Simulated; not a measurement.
# Ti2BI3: one candidate of a structure search, part 2 of 3

The task: take a trial cell of Ti2BI3 to zero force and stress.

DFT PBE, scalar-relativistic, plane waves, PAW.

**3. A loose first relaxation**

Contents of input.yaml:

```yaml
crystal:
  lattice:
    - [3.54810193, 0.0, 0.0]
    - [-1.77405097, 3.07274641, 0.0]
    - [0.0, 0.0, 8.55126696]
  atoms:
    - { symbol: Ti, position: [0.33333333, 0.66666667, 0.79380896], spin: 1.0 }
    - { symbol: Ti, position: [0.66666667, 0.33333333, 0.20619104], spin: 1.0 }
    - { symbol: B, position: [0.0, 0.0, 0.5] }
    - { symbol: I, position: [0.66666667, 0.33333333, 0.58761793] }
    - { symbol: I, position: [0.0, 0.0, 0.0] }
    - { symbol: I, position: [0.33333333, 0.66666667, 0.41238207] }
basis:
  ecutwfc: 420
kpoints:
  mp_grid: { grid: [6, 6, 2] }
hamiltonian:
  xc: pbe
scf:
  occupations: { method: gaussian, width: 0.1 }
  lower_state_search: "off"
output:
  forces: true
  stress: true
  eigenvalues: true
  populations: true
magnetization:
  spin_polarized: true
relax:
  adjacent_minimum: "off"
  f_tol: 0.04
  max_steps: 70
  cell: { stress_tol: 0.4 }
```

Command:

```
$ dft run input.yaml --threads 1 --pin off --max-ram 2560MiB --backend cpu --events-out ev --progress --plain --runs-dir out
```

Log:

```text
Warning: RAYON_NUM_THREADS=1 ignored (pool sized by the plan → 1); use --threads N
Engine: dft, x86_64-unknown-linux-gnu
Pseudopotentials: kind: paw
Pseudopotential: Ti, paw, valence charge 12, recommended cutoff 420 eV (normal), Ti.paw
Pseudopotential: B, paw, valence charge 3, recommended cutoff 420 eV (normal), B.paw
Pseudopotential: I, paw, valence charge 17, recommended cutoff 420 eV (normal), I.paw
Functional definition: PBE
  parameter kappa = 0.804
  parameter beta = 0.06672455060314922
  exchange = pbe_x(kappa = kappa, mu = beta*pi^2/3)
  correlation = pbe_c(beta = beta)
Crystal: 6 atoms, lattice volume = 93.229 Å³
Basis set: ecut = 420 eV, 1823 PW (Γ), exchange–correlation on 48×48×120 points (8 copies of the dense FFT grid, shifted against one another)
Bands: 48, of which v1, the nominal top of the filled ones, is band 39 counted from 1 (38 counted from 0)
Symmetry: 12 space group operations
Space group: P-3m1 (ITA 164), of the structure as read, at distance tolerance 4.5e-5 Å
Magnetic group: BNS 164.85 (UNI 1315), of the structure as read, at distance tolerance 4.5e-5 Å
k-points: 14 of 72
Non-local potential: Ti, projectors of the file, l = 0: 3, l = 1: 2, l = 2: 3, l = 3: 1
Non-local potential: B, projectors of the file, l = 0: 2, l = 1: 2, l = 2: 1
Non-local potential: I, projectors of the file, l = 0: 2, l = 1: 2, l = 2: 2, l = 3: 2
PAW form: soft (Blöchl's): semilocal exchange-correlation on the pseudo side does not see the compensation charge
PAW one-centre angular grid: Ti, 590 points (default); XC on 64 Gauss nodes
PAW one-centre angular grid: B, 110 points (default); XC on 64 Gauss nodes
PAW one-centre angular grid: I, 590 points (default); XC on 64 Gauss nodes
Initial density: superposition of atomic densities (chi_scale 0.1, normalization cell, long waves kept (reshape's long-wave potential 0.53 eV rms))
Starting moments: Σ|m| = 2 μB on 2 of 6 sites
Initial wavefunctions: pseudopotential atomic-orbital guess
Functional: x = pbe(κ = 0.804, μ = 0.2195149727645171), c = pbe(β = 0.06672455060314922)
SCF iter   1: F=—  HF=-27702.564878 eV  |F-HF|=—  |Δ(HF+E_count)|=         —  Δρ=1.73e-1 (↑1.73e-1 ↓1.61e-1)  dr2=3.03e2  dr2_m=6.16e-2  M=2.266 μB ∫|m|=2.349 μB  β_m=1.00  ethr=3.10e-3  ⟨swp⟩=6.2  Hψ=5773  notcnv=0
preconditioner: auto → Kerker (q_TF=auto, 2.648 Å⁻¹)  [metal: Δε(μ)=0.020 eV  Ē_g=7.312 eV  σ=0.100 eV  W_gap=0.11  n_scr=36 (ndim 8)  ℏωp=21.8 eV  f_vac=0.000  D(μ)=9.05/eV (n_scr^D=124)]
spin=Collinear: Kerker preconditioning applied to the charge; magnetization (m = ρ↑ − ρ↓) channel mixes plain (no charge-response kernel on spin).
SCF iter   2: F=—  HF=-27681.381379 eV  |F-HF|=—  |Δ(HF+E_count)|=    2.12e1  Δρ=3.99e-2 (↑3.99e-2 ↓3.20e-2)  dr2=2.01e1  dr2_m=1.02e-1  M=1.891 μB ∫|m|=1.930 μB  β_m=0.30  ethr=3.10e-3  ⟨swp⟩=4.0  Hψ=3351  notcnv=0  defer=48
SCF iter   3: F=—  HF=-27679.753009 eV  |F-HF|=—  |Δ(HF+E_count)|=    1.63e0  Δρ=2.90e-2 (↑2.90e-2 ↓2.25e-2)  dr2=1.08e1  dr2_m=5.71e-2  M=1.920 μB ∫|m|=1.952 μB  β_m=0.30  ethr=3.10e-3  ⟨swp⟩=2.9  Hψ=2062  notcnv=0  defer=43
SCF iter   4: F=—  HF=-27678.183555 eV  |F-HF|=—  |Δ(HF+E_count)|=    1.57e0  Δρ=1.05e-2 (↑1.05e-2 ↓7.07e-3)  dr2=1.88e-1  dr2_m=3.21e-2  M=1.980 μB ∫|m|=1.994 μB  β_m=0.30  ethr=3.10e-3  ⟨swp⟩=4.2  Hψ=3165  notcnv=0  defer=38
SCF iter   5: F=—  HF=-27678.143682 eV  |F-HF|=—  |Δ(HF+E_count)|=   3.99e-2  Δρ=7.10e-3 (↑7.10e-3 ↓5.34e-3)  dr2=9.42e-2  dr2_m=1.69e-2  M=2.003 μB ∫|m|=2.019 μB  β_m=1.00  ethr=2.41e-4  ⟨swp⟩=2.2  Hψ=1833  notcnv=0  defer=37
SCF iter   6: F=—  HF=-27678.121101 eV  |F-HF|=—  |Δ(HF+E_count)|=   2.26e-2  Δρ=2.59e-3 (↑2.59e-3 ↓1.56e-3)  dr2=3.53e-2  dr2_m=1.52e-3  M=2.125 μB ∫|m|=2.147 μB  β_m=1.00  ethr=1.21e-4  ⟨swp⟩=2.1  Hψ=2615  notcnv=0  defer=37
SCF iter   7: F=—  HF=-27678.120969 eV  |F-HF|=—  |Δ(HF+E_count)|=   1.32e-4  Δρ=1.17e-3 (↑1.17e-3 ↓9.78e-4)  dr2=3.48e-3  dr2_m=2.77e-4  M=2.173 μB ∫|m|=2.198 μB  β_m=1.00  ethr=4.52e-5  ⟨swp⟩=2.4  Hψ=1808  notcnv=0  defer=37
SCF iter   8: F=—  HF=-27678.121746 eV  |F-HF|=—  |Δ(HF+E_count)|=   7.77e-4  Δρ=5.60e-4 (↑5.60e-4 ↓4.69e-4)  dr2=9.27e-4  dr2_m=1.01e-4  M=2.204 μB ∫|m|=2.229 μB  β_m=0.30  ethr=4.46e-6  ⟨swp⟩=2.0  Hψ=2430  notcnv=0  defer=37
Mixer restart at iter 8: flushing history
spin-set hold released at iteration 8 (site moments contracting): the magnetisation degrees of freedom join the quasi-Newton model from the next iteration; the mixer history was flushed
SCF iter   9: F=—  HF=-27678.121961 eV  |F-HF|=—  |Δ(HF+E_count)|=   2.14e-4  Δρ=4.50e-4 (↑4.50e-4 ↓3.40e-4)  dr2=7.30e-4  dr2_m=6.09e-5  M=2.206 μB ∫|m|=2.232 μB  β_m=0.65  ethr=1.19e-6  ⟨swp⟩=1.1  Hψ=1310  notcnv=0  defer=37
SCF iter  10: F=—  HF=-27678.122267 eV  |F-HF|=—  |Δ(HF+E_count)|=   3.07e-4  Δρ=2.08e-4 (↑2.08e-4 ↓1.34e-4)  dr2=1.67e-4  dr2_m=6.07e-6  M=2.211 μB ∫|m|=2.237 μB  β_m=0.61  ethr=9.36e-7  ⟨swp⟩=2.0  Hψ=1766  notcnv=0  defer=37
SCF iter  11: F=—  HF=-27678.122272 eV  |F-HF|=—  |Δ(HF+E_count)|=   4.98e-6  Δρ=1.01e-4 (↑1.01e-4 ↓7.17e-5)  dr2=7.79e-5  dr2_m=3.39e-6  M=2.215 μB ∫|m|=2.241 μB  β_m=0.74  ethr=2.15e-7  ⟨swp⟩=2.0  Hψ=1493  notcnv=0  defer=37
SCF iter  12: F=—  HF=-27678.122267 eV  |F-HF|=—  |Δ(HF+E_count)|=   5.30e-6  Δρ=1.05e-4 (↑1.05e-4 ↓4.00e-5)  dr2=4.01e-5  dr2_m=2.94e-6  M=2.219 μB ∫|m|=2.245 μB  β_m=0.87  ethr=9.99e-8  ⟨swp⟩=2.2  Hψ=1705  notcnv=0  defer=37
SCF iter  13: F=—  HF=-27678.122267 eV  |F-HF|=—  |Δ(HF+E_count)|=   2.15e-7  Δρ=5.28e-5 (↑5.28e-5 ↓2.10e-5)  dr2=4.08e-6  dr2_m=1.05e-6  M=2.224 μB ∫|m|=2.250 μB  β_m=0.94  ethr=5.14e-8  ⟨swp⟩=2.0  Hψ=1451  notcnv=0  defer=37
SCF iter  14: F=—  HF=-27678.122268 eV  |F-HF|=—  |Δ(HF+E_count)|=   8.72e-7  Δρ=1.56e-5 (↑1.02e-5 ↓1.56e-5)  dr2=9.96e-8  dr2_m=1.32e-7  M=2.226 μB ∫|m|=2.253 μB  β_m=0.97  ethr=1.28e-10  ⟨swp⟩=11.6  Hψ=7049  notcnv=0
iter 15 did not close the SCF: its close was put off for a magnetic moment that had not settled (scf_convergence_deferred on its scf_iter line)
SCF iter  15: F=-27678.122269 eV  HF=-27678.122269 eV  |F-HF|=3.61e-9  |Δ(HF+E_count)|=   3.47e-7  Δρ=8.89e-6 (↑8.89e-6 ↓4.89e-6)  dr2=3.18e-8  dr2_m=3.76e-8  M=2.228 μB ∫|m|=2.255 μB  β_m=0.98  ethr=1.28e-10  ⟨swp⟩=4.6  Hψ=4499  notcnv=0
SCF iter  16: F=-27678.122269 eV  HF=-27678.122269 eV  |F-HF|=2.18e-11  |Δ(HF+E_count)|=   8.10e-8  Δρ=1.44e-6 (↑1.01e-6 ↓1.44e-6)  dr2=1.79e-9  dr2_m=8.80e-10  M=2.230 μB ∫|m|=2.256 μB  ethr=4.08e-11  ⟨swp⟩=2.6  Hψ=4693  notcnv=0
SCF 1 converged in 16 iterations: F = -27678.122269 eV  dr2 = 1.79e-9
relax step   1: F+E_penalty+E_count = -27678.12226864 eV  Δ(F+E_penalty+E_count) = +0.000e0 eV  max|allowed force component| = 1.438e1 eV/Å  Δτ_max = 0.0000 Å  P = +66.843 GPa  Ω = 93.229 Å³  (16 SCF iters, dr2 threshold 1.00e-7 eV, accepted)
[... from here on, the SCF cycles and remarks between the steps are left out ...]
relax step   2: F+E_penalty+E_count = -27684.70339148 eV  Δ(F+E_penalty+E_count) = -6.581e0 eV  max|allowed force component| = 5.663e0 eV/Å  Δτ_max = 0.1950 Å  P = +35.981 GPa  Ω = 101.597 Å³  energy of the carried Pulay correction = -3.079e-3 eV  (9 SCF iters, dr2 threshold 6.00e-7 eV, accepted)
relax step   3: F+E_penalty+E_count = -27687.08616659 eV  Δ(F+E_penalty+E_count) = -2.383e0 eV  max|allowed force component| = 3.203e0 eV/Å  Δτ_max = 0.0731 Å  P = +19.958 GPa  Ω = 110.267 Å³  energy of the carried Pulay correction = -6.004e-3 eV  (9 SCF iters, dr2 threshold 6.00e-7 eV, accepted)
relax step   4: F+E_penalty+E_count = -27688.43562132 eV  Δ(F+E_penalty+E_count) = -1.349e0 eV  max|allowed force component| = 1.313e0 eV/Å  Δτ_max = 0.0878 Å  P = +10.579 GPa  Ω = 118.753 Å³  energy of the carried Pulay correction = -8.638e-3 eV  (13 SCF iters, dr2 threshold 6.00e-7 eV, accepted)
relax step   5: F+E_penalty+E_count = -27689.06732928 eV  Δ(F+E_penalty+E_count) = -6.317e-1 eV  max|allowed force component| = 6.980e-1 eV/Å  Δτ_max = 0.0524 Å  P = +4.707 GPa  Ω = 127.420 Å³  energy of the carried Pulay correction = -1.112e-2 eV  (13 SCF iters, dr2 threshold 6.00e-7 eV, accepted)
relax step   6: F+E_penalty+E_count = -27689.35483942 eV  Δ(F+E_penalty+E_count) = -2.875e-1 eV  max|allowed force component| = 3.144e-1 eV/Å  Δτ_max = 0.0902 Å  P = -0.171 GPa  Ω = 136.267 Å³  energy of the carried Pulay correction = -1.347e-2 eV  (13 SCF iters, dr2 threshold 6.00e-7 eV, accepted)
relax step   7: F+E_penalty+E_count = -27689.37380683 eV  Δ(F+E_penalty+E_count) = -1.897e-2 eV  max|allowed force component| = 7.858e-2 eV/Å  Δτ_max = 0.0656 Å  P = -0.090 GPa  Ω = 136.715 Å³  energy of the carried Pulay correction = -1.358e-2 eV  (11 SCF iters, dr2 threshold 6.00e-7 eV, accepted)
relax step   8: F+E_penalty+E_count = -27689.37399821 eV  Δ(F+E_penalty+E_count) = -1.914e-4 eV  max|allowed force component| = 7.033e-2 eV/Å  Δτ_max = 0.0202 Å  P = +0.197 GPa  Ω = 136.217 Å³  energy of the carried Pulay correction = -1.346e-2 eV  (11 SCF iters, dr2 threshold 3.86e-7 eV, accepted)
relax step   9: F+E_penalty+E_count = -27689.37560919 eV  Δ(F+E_penalty+E_count) = -1.611e-3 eV  max|allowed force component| = 4.043e-3 eV/Å  Δτ_max = 0.0125 Å  P = -0.002 GPa  Ω = 136.496 Å³  energy of the carried Pulay correction = -1.353e-2 eV  (9 SCF iters, dr2 threshold 5.53e-7 eV, accepted)
relax step  10: F+E_penalty+E_count = -27689.62868784 eV  Δ(F+E_penalty+E_count) = -2.531e-1 eV  max|allowed force component| = 8.233e-3 eV/Å  Δτ_max = 0.0000 Å  P = +2.909 GPa  Ω = 136.496 Å³  stress off target by 5.93e0 GPa  SCF on the basis re-selected at this cell (its energy is not comparable with the rows above)  (9 SCF iters)
relax step  11: F+E_penalty+E_count = -27689.77440558 eV  Δ(F+E_penalty+E_count) = -1.457e-1 eV  max|allowed force component| = 7.781e-2 eV/Å  Δτ_max = 0.0053 Å  P = +1.206 GPa  Ω = 140.539 Å³  energy of the carried Pulay correction = -9.144e-4 eV  (9 SCF iters, dr2 threshold 6.00e-7 eV, accepted)
relax step  12: F+E_penalty+E_count = -27689.86936843 eV  Δ(F+E_penalty+E_count) = -9.496e-2 eV  max|allowed force component| = 7.635e-2 eV/Å  Δτ_max = 0.0202 Å  P = +0.023 GPa  Ω = 142.608 Å³  energy of the carried Pulay correction = -1.482e-3 eV  (11 SCF iters, dr2 threshold 6.00e-7 eV, accepted)
relax step  13: F+E_penalty+E_count = -27689.94641624 eV  Δ(F+E_penalty+E_count) = -7.705e-2 eV  max|allowed force component| = 1.291e-1 eV/Å  Δτ_max = 0.0255 Å  P = -0.936 GPa  Ω = 141.619 Å³  energy of the carried Pulay correction = -1.245e-3 eV  (11 SCF iters, dr2 threshold 6.00e-7 eV, accepted)
relax step  14: F+E_penalty+E_count = -27690.08707637 eV  Δ(F+E_penalty+E_count) = -1.407e-1 eV  max|allowed force component| = 2.456e-1 eV/Å  Δτ_max = 0.0369 Å  P = -1.111 GPa  Ω = 136.617 Å³  energy of the carried Pulay correction = -1.339e-4 eV  (14 SCF iters, dr2 threshold 6.00e-7 eV, accepted)
relax step  15: F+E_penalty+E_count = -27689.99598627 eV  Δ(F+E_penalty+E_count) = +9.109e-2 eV  max|allowed force component| = 9.755e-2 eV/Å  Δτ_max = 0.1148 Å  P = +3.113 GPa  Ω = 129.966 Å³  energy of the carried Pulay correction = +9.120e-4 eV  (11 SCF iters, dr2 threshold 6.00e-7 eV, rejected (line search))
relax step  16: F+E_penalty+E_count = -27690.11019453 eV  Δ(F+E_penalty+E_count) = -2.312e-2 eV  max|allowed force component| = 9.257e-2 eV/Å  Δτ_max = 0.0940 Å  P = +0.675 GPa  Ω = 135.366 Å³  energy of the carried Pulay correction = +1.012e-4 eV  (12 SCF iters, accepted)
relax step  17: F+E_penalty+E_count = -27690.12159914 eV  Δ(F+E_penalty+E_count) = -1.140e-2 eV  max|allowed force component| = 3.699e-2 eV/Å  Δτ_max = 0.0166 Å  P = -0.103 GPa  Ω = 137.543 Å³  energy of the carried Pulay correction = -3.368e-4 eV  (10 SCF iters, dr2 threshold 6.00e-7 eV, accepted)
relax step  18: F+E_penalty+E_count = -27690.15459829 eV  Δ(F+E_penalty+E_count) = -3.300e-2 eV  max|allowed force component| = 3.570e-2 eV/Å  Δτ_max = 0.0000 Å  P = +0.326 GPa  Ω = 137.543 Å³  stress off target by 1.16e0 GPa  SCF on the basis re-selected at this cell (its energy is not comparable with the rows above)  (8 SCF iters)
relax step  19: F+E_penalty+E_count = -27690.16375740 eV  Δ(F+E_penalty+E_count) = -9.159e-3 eV  max|allowed force component| = 2.341e-2 eV/Å  Δτ_max = 0.0262 Å  P = +0.317 GPa  Ω = 138.649 Å³  energy of the carried Pulay correction = -2.214e-4 eV  (10 SCF iters, dr2 threshold 6.00e-7 eV, accepted)
relax step  20: F+E_penalty+E_count = -27690.16570393 eV  Δ(F+E_penalty+E_count) = -1.947e-3 eV  max|allowed force component| = 1.060e-2 eV/Å  Δτ_max = 0.0203 Å  P = -0.013 GPa  Ω = 140.348 Å³  energy of the carried Pulay correction = -5.672e-4 eV  (10 SCF iters, dr2 threshold 6.00e-7 eV, accepted)
relax step  21: F+E_penalty+E_count = -27690.16624710 eV  Δ(F+E_penalty+E_count) = -5.432e-4 eV  max|allowed force component| = 1.054e-2 eV/Å  Δτ_max = 0.0000 Å  P = -0.019 GPa  Ω = 140.348 Å³  stress off target by 2.46e-2 GPa  SCF on the basis re-selected at this cell (its energy is not comparable with the rows above)  (5 SCF iters)
basis re-selected at this cell: Δ(F+E_penalty+E_count) = -5.432e-4 eV, ΔP = -0.007 GPa vs the last step (what re-selecting the basis moved, of the pressure what is left beyond the Pulay correction that the steps carried, after the strain that the cell walked since its last selection, with what the two solves' SCF thresholds leave and, on support functions, any second-order correction that the steps lacked; it is no measure of the basis error at this ecutwfc). This SCF's stress stands 2.46e-2 GPa from its target on what of the cell is left free (relax.cell.stress_tol is 4.00e-1 GPa) and its largest allowed force component is 1.05e-2 eV/Å (relax.f_tol is 4.00e-2 eV/Å): within both. The SCF that opened basis_selection 3 on the relax_step rows held site moments apart from the step before it or from the last such SCF, and the relaxation stands in the state that it held: that need not be the state that the run set out in. Its row bears moments_apart
SCF converged after 5 iterations
Magnetization: 1.3922 μB (39.6961 up, 38.3039 down)
Absolute magnetization: 1.5063 μB (∫|ρ↑−ρ↓|, with the PAW one-centre terms)
Spin contamination: 0.0299 ħ² per cell (⟨S²⟩ above its minimum at these occupations)
Per-site moments (μB) at R_I (Å): [(0.5022723381175195, 1.1516417738181906), (0.5022723381175199, 1.151641773818191), (0.007004708872572817, 1.2763366024412972), (-0.01241592790906408, 1.1516417738181906), (0.006525422425002323, 1.2351508402034967), (-0.012415927909064154, 1.151641773818191)]
Free energy (F): -27690.166247 eV
Harris-Foulkes:  -27690.166247 eV  (|F-HF|=2.04e-9)
Internal energy: -27690.142335 eV  (E = F + TS)
E sigma→0 (E₀):  -27690.154291 eV
Entropy (-TS):   -0.023912 eV (-3.985 meV/atom)
Fermi energy:    11.162498 eV
--- Per-component energies (eV) ---
  E_band       = -1339.707444
  E_kinetic    = 1146.729061
  E_local      = -8335.516076  (includes V_loc(G=0)·N_el)
  E_nonlocal   = -234.792209
  E_hartree    = 4170.723441
  E_xc         = -606.883856
  E_vxc        = -662.471866  (∫ρ·V_xc dr)
  E_paw        = -16623.609050  (= ΣΔE_a)
  E_vpaw       = -1595.106843  (= ΣTr[D̂ρ^β])
  E_aug_tail   = 0.000210  (compensation charges beyond the density's cutoff)
  E_ewald      = -7206.793856
  E_smearing   = -0.023912  (= −TS)
  E_closure    = 0.000000  (closes the sum)
  Σ components = -27690.166247   (vs F -27690.166247, Δ=0.00e0)
--- Forces (eV/Å), atoms counted from 1 ---
  atom   1  Ti     0.00000000     0.00000000     0.01054233
  atom   2  Ti    -0.00000000    -0.00000000    -0.01054233
  atom   3  B      0.00000000     0.00000000     0.00000000
  atom   4  I     -0.00000000    -0.00000000     0.00287169
  atom   5  I      0.00000000     0.00000000     0.00000000
  atom   6  I      0.00000000     0.00000000    -0.00287169
  max |Σ_I F_I| component: 4.63e-18 eV/Å
--- Stress (GPa, compression-positive) ---
       -0.024609       0.000000       0.000000
        0.000000      -0.024609       0.000000
        0.000000       0.000000      -0.009123
  P = ⅓ Tr σ = -0.0194 GPa (-0.194 kbar)
--- Band table (eV; the first three rows and the last of 28) ---
  k-point 0 ↑: bands = ["-46.4089", "-46.4088", "-35.7094", "-35.6899", "-35.6899", "-35.6297", "-35.6297", "-35.2463", "-35.2462", "-35.2384", "-35.2384", "-35.2384", "-35.2384", "-35.2144", "-35.2144", "-35.2144", "-35.2144", "-22.7310", "-22.7276", "-22.6581", "-22.6581", "-22.6579", "-22.6579", "-4.4992", "-3.9060", "-3.9007", "3.5907", "3.9845", "6.2765", "7.6302", "8.6732", "8.6732", "9.2073", "9.2073", "9.7836", "9.7836", "10.4070", "10.7372", "11.2943", "11.2943", "11.3995", "11.3995", "12.2210", "12.2210", "12.7499", "12.7499", "13.2203", "13.7593"]
[... 3 lines left out ...]
--- Relaxed structure (18 steps of the walk, 17 accepted, 3 SCFs on fresh bases) ---
  F+E_penalty+E_count = -27690.16624710 eV   max|allowed force component| = 1.054e-2 eV/Å   (the final SCF, on the basis selected at the relaxed cell)
  cell:  # Å, volume = 140.3479 Å³
    - [3.567332385955344, 2.9023973013573e-9, 1.124944077429369e-16]
    - [-1.7836661954912219, 3.0894004685290835, -1.6874161153514138e-16]
    - [2.7112234413399217e-16, -3.130651160028772e-16, 12.734679541320913]
  atoms:
    - { symbol: Ti, position: [0.3333333333333332, 0.6666666666666664, 0.8293278111144433] }
    - { symbol: Ti, position: [0.6666666666666666, 0.3333333333333332, 0.17067218888555655] }
    - { symbol: B, position: [7.703719777548943e-33, 0.0, 0.49999999999999994] }
    - { symbol: I, position: [0.6666666666666666, 0.3333333333333332, 0.681321447163909] }
    - { symbol: I, position: [2.9633921374562408e-34, 2.957608833663758e-34, 7.10015509318028e-19] }
    - { symbol: I, position: [0.33333333333333326, 0.6666666666666664, 0.3186785528360909] }
--- Löwdin populations: 6 sites ---
  site symbol       q [e]    m [muB]
     0     Ti     11.7005     0.6741
     1     Ti     11.7005     0.6741
     2      B      3.4466     0.0127
     3      I     16.7618    -0.0254
     4      I     17.0037    -0.0265
     5      I     16.7618    -0.0254
  spilling = 0.008014 (of n_electrons = 78.000000)
```

It took 11 min on 1 thread of Intel Xeon at 2.50GHz (Skylake/Cascade Lake), shared host; peak memory 0.55 GiB.

The steps of the relaxation:

```csv
step,E - E(step 1) (eV/cell),largest force component (eV/Å),pressure (GPa),volume (Å³)
1,0.0000,14.3841,66.84,93.23
2,-6.5811,5.6631,35.98,101.60
3,-8.9639,3.2033,19.96,110.27
4,-10.3134,1.3128,10.58,118.75
5,-10.9451,0.6980,4.71,127.42
6,-11.2326,0.3144,-0.17,136.27
7,-11.2515,0.0786,-0.09,136.72
8,-11.2517,0.0703,0.20,136.22
9,-11.2533,0.0040,0.00,136.50
10,-11.5064,0.0082,2.91,136.50
11,-11.6521,0.0778,1.21,140.54
12,-11.7471,0.0764,0.02,142.61
13,-11.8241,0.1291,-0.94,141.62
14,-11.9648,0.2456,-1.11,136.62
15,-11.8737,0.0975,3.11,129.97
16,-11.9879,0.0926,0.68,135.37
17,-11.9993,0.0370,-0.10,137.54
18,-12.0323,0.0357,0.33,137.54
19,-12.0415,0.0234,0.32,138.65
20,-12.0434,0.0106,-0.01,140.35
21,-12.0440,0.0105,-0.02,140.35
```

Step 1 is the start. Steps 10, 18, 21 each repeat the geometry before them on a plane-wave basis chosen anew, so the energy can jump there without any move. Step 15 was tried and not accepted.

|  | before | after | change |
| --- | --- | --- | --- |
| a (Å) | 3.548 | 3.567 | +0.5 % |
| b (Å) | 3.548 | 3.567 | +0.5 % |
| c (Å) | 8.551 | 12.735 | +48.9 % |
| volume (Å³/atom) | 15.54 | 23.39 | +50.5 % |
| shortest distance (Å) | 2.181 | 2.792 | +28.0 % |
| space group (0.01 Å) | P-3m1 | P-3m1 | same |

The end holds layers, chains or molecules that no bond joins, and this functional has no dispersion term, so the space between them comes out too large.

Forces and stress were held to the start's 12 operations: a distortion of lower symmetry was not tested.

Site by site:

| atom | moment in the atom's sphere (μB) | Löwdin electrons |
| --- | --- | --- |
| Ti1 | 0.50 | 11.70 |
| Ti2 | 0.50 | 11.70 |
| B3 | 0.01 | 3.45 |
| I4 | -0.01 | 16.76 |
| I5 | 0.01 | 17.00 |
| I6 | -0.01 | 16.76 |

The Löwdin counts miss 0.63 of the 78 electrons, which the atomic orbitals do not span, so they are no charges.

(Continued in part 3 of 3.)
